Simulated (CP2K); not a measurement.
# A workflow on CH7OSi2 (SMILES C[SiH]O[SiH3])

Wanted: a structure relaxation (GFN2-xTB), then the harmonic vibrations, then a saddle-point search of CH7OSi2. 

The results are computed with CP2K 2026.2.

5 further runs of the same task are left out: 1 that didn't finish, 4 set aside as unsound or not needed.

## Step 1: The structure to begin with

CH7OSi2 has 11 atoms, charge 0, and is taken as a doublet. SMILES: `C[SiH]O[SiH3]`. The shape is that of a GFN2-xTB optimisation. This is one conformer, not always the lowest. The run starts from this shape.

Bond lengths: C1–Si2 1.898 Å, Si2–O3 1.629 Å, O3–Si4 1.617 Å, C1–H5 1.089 Å, C1–H6 1.087 Å, C1–H7 1.086 Å, Si2–H8 1.463 Å, Si4–H9 1.459 Å, Si4–H10 1.464 Å, Si4–H11 1.462 Å. Some angles: C1–Si2–O3 109.8°, Si2–O3–Si4 159.7°, C1–Si2–H8 113.9°, O3–Si2–H8 106.0°, Si2–C1–H5 110.1°, Si2–C1–H6 112.2°, Si2–C1–H7 110.9°, O3–Si4–H9 104.8°, O3–Si4–H10 108.4°, O3–Si4–H11 107.1°.

## Step 2: A geometry optimisation at GFN2-xTB (run 1)

molecule.xyz reads:

```xyz
11

C     -1.214380     1.586160     0.166200
Si    -0.945880    -0.079010     1.037060
O      0.468840    -0.730230     0.559190
Si     1.638840    -1.263260    -0.420720
H     -1.158610     1.457820    -0.914260
H     -0.466230     2.322060     0.448520
H     -2.191200     1.995170     0.405350
H     -1.971590    -1.078250     0.735490
H      2.830640    -1.319970     0.419650
H      1.785060    -0.313550    -1.525000
H      1.224500    -2.576960    -0.911500
```

mol.inp reads:

```
&GLOBAL
  PROJECT mol
  RUN_TYPE GEO_OPT
  PRINT_LEVEL LOW
&END GLOBAL

&FORCE_EVAL
  METHOD QS
  &DFT
    MULTIPLICITY 2
    SPIN_POLARIZED T
    &QS
      METHOD XTB
      EPS_DEFAULT 1.0E-10
      &XTB
        GFN_TYPE TBLITE
        &TBLITE
          METHOD GFN2
        &END TBLITE
        CHECK_ATOMIC_CHARGES F
      &END XTB
    &END QS
    &POISSON
      PERIODIC NONE
      POISSON_SOLVER ANALYTIC
    &END POISSON
    &SCF
      SCF_GUESS ATOMIC
      EPS_SCF 1.0E-07
      MAX_SCF 150
      ADDED_MOS 4
      &DIAGONALIZATION
        ALGORITHM STANDARD
      &END DIAGONALIZATION
      &MIXING
        METHOD DIRECT_P_MIXING
        ALPHA 0.4
      &END MIXING
      &SMEAR ON
        METHOD FERMI_DIRAC
        ELECTRONIC_TEMPERATURE [K] 300
      &END SMEAR
    &END SCF
    &PRINT
      &MOMENTS
        PERIODIC F
        REFERENCE COM
        MAX_MOMENT 1
      &END MOMENTS
      &MULLIKEN OFF
      &END MULLIKEN
      &HIRSHFELD OFF
      &END HIRSHFELD
    &END PRINT
  &END DFT
  &SUBSYS
    &CELL
      ABC 21 20.9 18.6
      PERIODIC NONE
    &END CELL
    &TOPOLOGY
      COORD_FILE_NAME molecule.xyz
      COORD_FILE_FORMAT XYZ
      &CENTER_COORDINATES
      &END CENTER_COORDINATES
    &END TOPOLOGY
  &END SUBSYS
&END FORCE_EVAL

&MOTION
  &GEO_OPT
    OPTIMIZER BFGS
    MAX_ITER 100
    MAX_FORCE 1.0E-04
    RMS_FORCE 6.7E-05
  &END GEO_OPT
  &PRINT
    &TRAJECTORY
      &EACH
        GEO_OPT 1
      &END EACH
    &END TRAJECTORY
    &FORCES ON
      &EACH
        GEO_OPT 1
      &END EACH
    &END FORCES
    &RESTART OFF
    &END RESTART
    &RESTART_HISTORY OFF
    &END RESTART_HISTORY
  &END PRINT
&END MOTION
```

Launch:

```console
OMP_NUM_THREADS=1 cp2k.psmp mol.inp > mol.out
```

What it wrote:

```text
CP2K| version string:                                       CP2K version 2026.2
[...]
 GLOBAL| Method name                                                        CP2K
[...]
 GLOBAL| Run type                                                        GEO_OPT
[...]
                             - Atoms:                                         11
[...]
                             - Spherical basis functions:                     33
[...]
 Number of electrons:                                                         13
[...]
  *** SCF run converged in    18 steps ***
[...]
 ENERGY| Total FORCE_EVAL ( QS ) energy [hartree]            -13.280591883269754
[...]
 OPT| Step number                                                              0
[...]
 OPT| Total energy [hartree]                                      -13.2805918833
[...]
 OPT| Step number                                                             13
[...]
 OPT| Total energy [hartree]                                      -13.2806116581
[...]
 OPT| Step number                                                             14
[...]
 OPT| Total energy [hartree]                                      -13.2806117320
[...]
 ***                    GEOMETRY OPTIMIZATION COMPLETED                      ***
[...]
  *** SCF run converged in     3 steps ***
[...]
  Fermi energy:                                                -0.27847947781640
[...]
 TB_DIPOLE| Moment [Debye]         -0.65882144       0.11138591       0.51700400
 TB_DIPOLE| Derivative [a.u.]       0.00000000       0.00000000       0.00000000
 ENERGY| Total FORCE_EVAL ( QS ) energy [hartree]            -13.280611732048804
[...]
```

Wall time 1.4 s (1 thread of Intel Xeon 6975P-C (Granite Rapids), shared host); peak memory 0.19 GiB.

Steps, from the record of the run:

```csv
step,energy from the first frame kept (eV),largest force (eV/Å)
1,0.0000,0.0346
2,-0.0001,0.0133
3,-0.0001,0.0102
4,-0.0002,0.0110
5,-0.0002,0.0095
6,-0.0002,0.0070
7,-0.0002,0.0097
8,-0.0002,0.0152
9,-0.0002,0.0193
10,-0.0003,0.0151
11,-0.0003,0.0076
12,-0.0003,0.0059
13,-0.0003,0.0068
14,-0.0003,0.0052
15,-0.0003,0.0052
```

After the run. Bond lengths: C1–Si2 1.897 Å, Si2–O3 1.631 Å, O3–Si4 1.617 Å, C1–H5 1.089 Å, C1–H6 1.087 Å, C1–H7 1.085 Å, Si2–H8 1.461 Å, Si4–H9 1.459 Å, Si4–H10 1.464 Å, Si4–H11 1.462 Å. Some angles: C1–Si2–O3 110.0°, Si2–O3–Si4 157.7°, C1–Si2–H8 114.2°, O3–Si2–H8 106.5°, Si2–C1–H5 110.3°, Si2–C1–H6 112.0°, Si2–C1–H7 111.0°, O3–Si4–H9 104.6°, O3–Si4–H10 108.5°, O3–Si4–H11 107.3°.

## Step 3: Vibrational wavenumbers at GFN2-xTB (run 2)

molecule.xyz reads:

```xyz
11

C      8.969095    12.158930     9.705689
Si     9.228296    10.492364    10.573581
O     10.658910     9.848709    10.128546
Si    11.814813     9.320480     9.129314
H      9.012269    12.032518     8.624563
H      9.729826    12.883897     9.982066
H      8.000155    12.580080     9.954783
H      8.209511     9.491085    10.266070
H     13.015425     9.259975     9.956639
H     11.948563    10.274385     8.026994
H     11.396099     8.009558     8.635204
```

job.inp reads:

```
&FORCE_EVAL
  METHOD Quickstep
  &DFT
    MULTIPLICITY 2
    UKS T
    ! Quickstep
    &QS
      METHOD XTB
      EPS_DEFAULT 1.0E-10
      &XTB
        GFN_TYPE TBLITE
        &TBLITE
          METHOD GFN2
        &END TBLITE
        CHECK_ATOMIC_CHARGES F
      &END XTB
    &END QS
    &POISSON
      PERIODIC NONE
      POISSON_SOLVER ANALYTIC
    &END POISSON
    ! self-consistent field
    &SCF
      SCF_GUESS ATOMIC
      EPS_SCF 1.0E-08
      MAX_SCF 150
      ADDED_MOS 4
      &DIAGONALIZATION
        ALGORITHM STANDARD
      &END DIAGONALIZATION
      &MIXING
        METHOD DIRECT_P_MIXING
        ALPHA 0.4
      &END MIXING
      &SMEAR ON
        METHOD FERMI_DIRAC
        ELECTRONIC_TEMPERATURE [K] 300
      &END SMEAR
    &END SCF
    ! extra output
    &PRINT
      &MOMENTS
        PERIODIC F
        REFERENCE COM
        MAX_MOMENT 1
      &END MOMENTS
      &MULLIKEN OFF
      &END MULLIKEN
      &HIRSHFELD OFF
      &END HIRSHFELD
    &END PRINT
  &END DFT
  ! structure
  &SUBSYS
    &CELL
      ABC 21 20.9 18.5
      PERIODIC NONE
    &END CELL
    &TOPOLOGY
      COORD_FILE_NAME molecule.xyz
      COORD_FILE_FORMAT XYZ
      &CENTER_COORDINATES
      &END CENTER_COORDINATES
    &END TOPOLOGY
  &END SUBSYS
&END FORCE_EVAL

&VIBRATIONAL_ANALYSIS
  DX 0.005
  INTENSITIES T
  NPROC_REP 1
  ! extra output
  &PRINT
    &PROGRAM_RUN_INFO ON
    &END PROGRAM_RUN_INFO
  &END PRINT
&END VIBRATIONAL_ANALYSIS

&GLOBAL
  PROJECT_NAME job
  RUN_TYPE VIBRATIONAL_ANALYSIS
  PRINT_LEVEL LOW
&END GLOBAL
```

Launch:

```console
OMP_NUM_THREADS=1 cp2k.psmp -i job.inp -o job.out
```

What it wrote:

```text
CP2K| version string:                                       CP2K version 2026.2
[...]
 GLOBAL| Method name                                                        CP2K
[...]
 GLOBAL| Run type                                           VIBRATIONAL_ANALYSIS
[...]
                             - Atoms:                                         11
[...]
                             - Spherical basis functions:                     33
[...]
  Dipole moment [Debye]
    X=   -0.00000918 Y=   -0.00719361 Z=   -0.01400224     Total=     0.01574201
 VIB|
[...]
 VIB|Frequency (cm^-1) -2.2603611347E+01    5.7488527315E+01    8.0016408110E+01
 VIB|IR int (KM/Mole)   1.1621172499E-01    2.1510758965E+00    4.8017009742E+00
[...]
 VIB|Frequency (cm^-1)  2.2477653940E+03    2.2618968438E+03    2.2884231641E+03
 VIB|IR int (KM/Mole)   2.2071982186E+02    2.8245945542E+02    1.3363401630E+02
[...]
 VIB|Frequency (cm^-1)  2.9914743818E+03    3.0352218881E+03    3.0500305978E+03
 VIB|IR int (KM/Mole)   2.1091794190E+01    2.1656338550E+01    2.8274024382E+01
[...]
```

It took 3.9 s on 1 thread of Intel Xeon 6975P-C (Granite Rapids), shared host; peak memory 0.19 GiB.

## Step 4: A saddle-point search at GFN2-xTB (run 3)

molecule.xyz reads:

```xyz
11

C      8.939563    12.115756     9.639382
Si     9.248558    10.506235    10.601937
O     10.671956     9.846949    10.154443
Si    11.804840     9.331264     9.121161
H      8.950859    11.923632     8.564575
H      9.699525    12.867527     9.847802
H      7.973126    12.539970     9.893037
H      8.234915     9.470885    10.388968
H     12.869625     8.620981    10.096918
H     12.354902    10.646475     8.383239
H     11.087034     8.317460     8.087902
```

run.inp reads:

```
&GLOBAL
 PROJECT run
 RUN_TYPE GEO_OPT
 PRINT_LEVEL LOW
&END GLOBAL

&FORCE_EVAL
 METHOD Quickstep
 &DFT
  CHARGE 0
  MULTIPLICITY 2
  UKS T
  &QS
   METHOD XTB
   EPS_DEFAULT 1.0E-10
   &XTB
    GFN_TYPE TBLITE
    &TBLITE
     METHOD GFN2
    &END TBLITE
    CHECK_ATOMIC_CHARGES F
   &END XTB
  &END QS
  &POISSON
   PERIODIC NONE
   POISSON_SOLVER ANALYTIC
  &END POISSON
  &SCF
   SCF_GUESS ATOMIC
   EPS_SCF 1.0E-08
   MAX_SCF 150
   ADDED_MOS 4
   &DIAGONALIZATION
    ALGORITHM STANDARD
   &END DIAGONALIZATION
   &MIXING
    METHOD DIRECT_P_MIXING
    ALPHA 0.4
   &END MIXING
   &SMEAR ON
    METHOD FERMI_DIRAC
    ELECTRONIC_TEMPERATURE [K] 300
   &END SMEAR
  &END SCF
  &PRINT
   &MOMENTS
    PERIODIC F
    REFERENCE COM
    MAX_MOMENT 1
   &END MOMENTS
   &MULLIKEN OFF
   &END MULLIKEN
   &HIRSHFELD OFF
   &END HIRSHFELD
  &END PRINT
 &END DFT
 &SUBSYS
  &CELL
   ABC [angstrom] 20.9 20.6 18.5
   PERIODIC NONE
  &END CELL
  &TOPOLOGY
   COORD_FILE_NAME molecule.xyz
   COORD_FILE_FORMAT XYZ
   &CENTER_COORDINATES
   &END CENTER_COORDINATES
  &END TOPOLOGY
 &END SUBSYS
&END FORCE_EVAL

&MOTION
 &GEO_OPT
  TYPE TRANSITION_STATE
  OPTIMIZER CG
  MAX_ITER 80
  MAX_FORCE 6.0E-4
  RMS_FORCE 4.0E-4
  &CG
   &LINE_SEARCH
    TYPE 2PNT
    &2PNT
     MAX_ALLOWED_STEP 0.15
     LINMIN_GRAD_ONLY T
    &END 2PNT
   &END LINE_SEARCH
  &END CG
  &TRANSITION_STATE
   METHOD DIMER
   &DIMER
    DR [angstrom] 0.01
    INTERPOLATE_GRADIENT T
    ANGLE_TOLERANCE [deg] 5.0
    &ROT_OPT
     OPTIMIZER CG
     MAX_ITER 10
     &CG
      &LINE_SEARCH
       TYPE 2PNT
       &2PNT
        MAX_ALLOWED_STEP 0.15
       &END 2PNT
      &END LINE_SEARCH
     &END CG
    &END ROT_OPT
    &DIMER_VECTOR
      -0.02461  -0.03598  -0.05526
       0.01688   0.01156   0.02363
       0.01087  -0.00147   0.02158
      -0.00831   0.00899  -0.00679
      -0.05118  -0.09074  -0.04999
      -0.02525  -0.01364  -0.11189
      -0.02252  -0.03343  -0.05146
       0.02117  -0.01683   0.10242
      -0.12150  -0.53250   0.11690
       0.33862   0.31008   0.29687
      -0.25755   0.25658  -0.45608
    &END DIMER_VECTOR
   &END DIMER
  &END TRANSITION_STATE
 &END GEO_OPT
 &PRINT
  &TRAJECTORY
   &EACH
    GEO_OPT 1
   &END EACH
  &END TRAJECTORY
  &FORCES ON
   &EACH
    GEO_OPT 1
   &END EACH
  &END FORCES
  &RESTART OFF
  &END RESTART
  &RESTART_HISTORY OFF
  &END RESTART_HISTORY
 &END PRINT
&END MOTION
```

Launch:

```console
OMP_NUM_THREADS=1 cp2k.psmp run.inp > run.out
```

What it wrote:

```text
CP2K| version string:                                       CP2K version 2026.2
 CP2K| Input file name                                                   run.inp

[... 536 lines left out ...]
 OPT| Maximum step size is converged                                          NO
[... 421 lines left out ...]
  Total energy (extrapolated to T->0):                        -13.25995959501453
[... 433 lines left out ...]
 TB_DIPOLE| Dipole type                                             non-periodic
[... 493 lines left out ...]
 TB_DIPOLE| Dipole type                                             non-periodic
[... 486 lines left out ...]
 TB_DIPOLE| Ref. Point [Bohr]      19.94175907      19.07725407      18.80064329
[... 452 lines left out ...]
 write_final_structure: Done!
[... 22 lines left out ...]
 -------------------------------------------------------------------------------
```

Run time: 19 s. Hardware: 1 thread of Intel Xeon 6975P-C (Granite Rapids), shared host; peak memory 0.18 GiB.

No converged result was reached.

## Step 5: Outcome

| quantity | value |
| --- | --- |
| run 1, GFN2-xTB: total energy at the end | -13.28061 Eh |
| run 1, GFN2-xTB: dipole moment (from atomic charges alone) | 0.84 D |
| run 2, GFN2-xTB: lowest harmonic wavenumber | 23i cm⁻¹ (imaginary) |
| run 2, GFN2-xTB: highest harmonic wavenumber | 3050 cm⁻¹ |
| run 3, GFN2-xTB | no result (not converged) |

In words: The dipole (run 1, GFN2-xTB) comes from point charges on the atoms alone, without atomic dipoles, so it is partial. The optimisation (run 1, GFN2-xTB) took 14 steps and changed the energy by -0.001 eV. 1 mode is imaginary (lowest 23i cm⁻¹); so small a value may be numerical noise or a very soft motion. 
